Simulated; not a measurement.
# GeH2Cl2 (dichlorogermane): HF/STO-3G

Aim: the electronic atomisation energy of GeH2Cl2 (dichlorogermane) at HF/STO-3G, from 4 runs. 

The results are computed with an electronic-structure code.

38 further runs of the same task are left out: 2 that didn't finish, 36 set aside as unsound or not needed. Runs told in other sessions of the task aren't counted.

## (1) The structure to begin with

GeH2Cl2 has 5 atoms, charge 0, and is taken as a singlet. SMILES: `[Cl][GeH2][Cl]`. Geometry: relaxed at PBE0-D4/def2-TZVP.

Bond lengths: Cl1–Ge2 2.140 Å, Ge2–Cl3 2.140 Å, Ge2–H4 1.528 Å, Ge2–H5 1.528 Å. Angles: Cl1–Ge2–Cl3 108.2°, Cl1–Ge2–H4 108.2°, Cl1–Ge2–H5 108.2°, Cl3–Ge2–H4 108.2°, Cl3–Ge2–H5 108.2°, H4–Ge2–H5 115.8°.

## (2) A single-point energy at HF/STO-3G

The input, molecule.yaml:

```yaml
crystal:
  periodic: [false, false, false]
  atoms:
    - symbol: Cl
      position_ang: [-1.771500, -0.157700, 0.977200]
    - symbol: Ge
      position_ang: [0.027400, 0.080300, -0.156400]
    - symbol: Cl
      position_ang: [1.579400, -1.030200, 0.811000]
    - symbol: H
      position_ang: [-0.198900, -0.525000, -1.541400]
    - symbol: H
      position_ang: [0.413600, 1.558900, -0.131900]
basis:
  gaussian:
    orbitals: STO-3G
total_charge: 0
hamiltonian:
  xc: hf
accuracy: high
output: {orbitals: {seedname: orbitals}}
```

The run is started by

```
$ dft run molecule.yaml --threads 1 --pin off --max-ram 3480MiB --events-out events.jsonl --progress --plain --runs-dir runs
```

Output:

```text
Warning: RAYON_NUM_THREADS=1 ignored (pool sized by the plan → 1); use --threads N
Functional definition: HF
  name "HF"
  exchange = exact_x
  correlation = 0
627 factors; integrals over basis functions are off by at most 1.1e-8 eV
mean field evaluation 1: about -80603.8646 eV, gradient 1.5e1 eV
mean field evaluation 2: about -80603.9003 eV, gradient 1.5e1 eV
mean field evaluation 4: about -80605.3991 eV, gradient 8.1e-1 eV
mean field evaluation 8: about -80605.4043 eV, gradient 1.2e-6 eV
mean field -80605.40426119 eV, -2962.1939702932 hartree, gradient 3.3e-8 eV, S^2 0.000000; 0 other end points of the search recorded, 0 dependent functions left out
reference -80605.40426119 eV, -2962.1939702932 hartree; 34, 34 occupied and 4, 4 virtual orbitals, 627 factors
Total energy: -80605.40426119 eV, -2962.1939702932 hartree
```

Run time: 0.4 s. Hardware: 1 thread of Arm Neoverse V1, shared host.

## (3) The Cl atom

The input, input.yaml:

```yaml
basis:
  gaussian:
    orbitals: STO-3G
crystal:
  periodic: [false, false, false]
  atoms:
    - {symbol: Cl, position_ang: [0.000000, 0.000000, 0.000000]}
magnetization:
  spin_polarized: true
  initial_magnetization: 1
hamiltonian:
  xc: hf
accuracy: high
```

Run the same way, it converges to -454.54219 Eh (log not shown).

## (4) The Ge atom

The input, job.yaml:

```yaml
crystal:
  periodic: [false, false, false]
  atoms:
    - {symbol: Ge, position_ang: [0.000000, 0.000000, 0.000000]}
basis:
  gaussian:
    orbitals: STO-3G
magnetization:
  spin_polarized: true
  initial_magnetization: 2
hamiltonian:
  xc: hf
accuracy: high
```

Run the same way, it converges to -2051.63626 Eh (log not shown).

## (5) The H atom, same level

The input, in.yaml:

```yaml
crystal:
  periodic: [false, false, false]
  atoms:
    - {symbol: H, position_ang: [0.000000, 0.000000, 0.000000]}
basis:
  gaussian: {orbitals: STO-3G}
accuracy: high
hamiltonian: {xc: hf}
magnetization: {spin_polarized: true, initial_magnetization: 1}
```

Run the same way, it converges to -0.46658 Eh (log not shown).

## (6) Outcome

At HF/STO-3G:

| quantity | value |
| --- | --- |
| molecule: total energy | -2962.19397 Eh |
| molecule: HOMO energy | -10.57 eV |
| molecule: LUMO energy | 7.42 eV |
| molecule: HOMO–LUMO gap | 17.99 eV |
| Cl atom: total energy | -454.54219 Eh |
| Cl atom: ⟨S²⟩ | 0.750 |
| Ge atom: total energy | -2051.63626 Eh |
| Ge atom: ⟨S²⟩ | 2.000 |
| H atom: total energy | -0.46658 Eh |
| H atom: ⟨S²⟩ | 0.750 |
| electronic atomisation energy | 14.699 eV |

Taking the molecule apart into free atoms costs 14.70 eV (339 kcal/mol), before zero-point energy and without spin-orbit coupling. Hartree–Fock lacks the correlation of the bonding pairs, which as a rule makes this value much too low; in minimal bases other errors can mask that. In a minimal basis such a difference can be off by several eV, whatever the method.
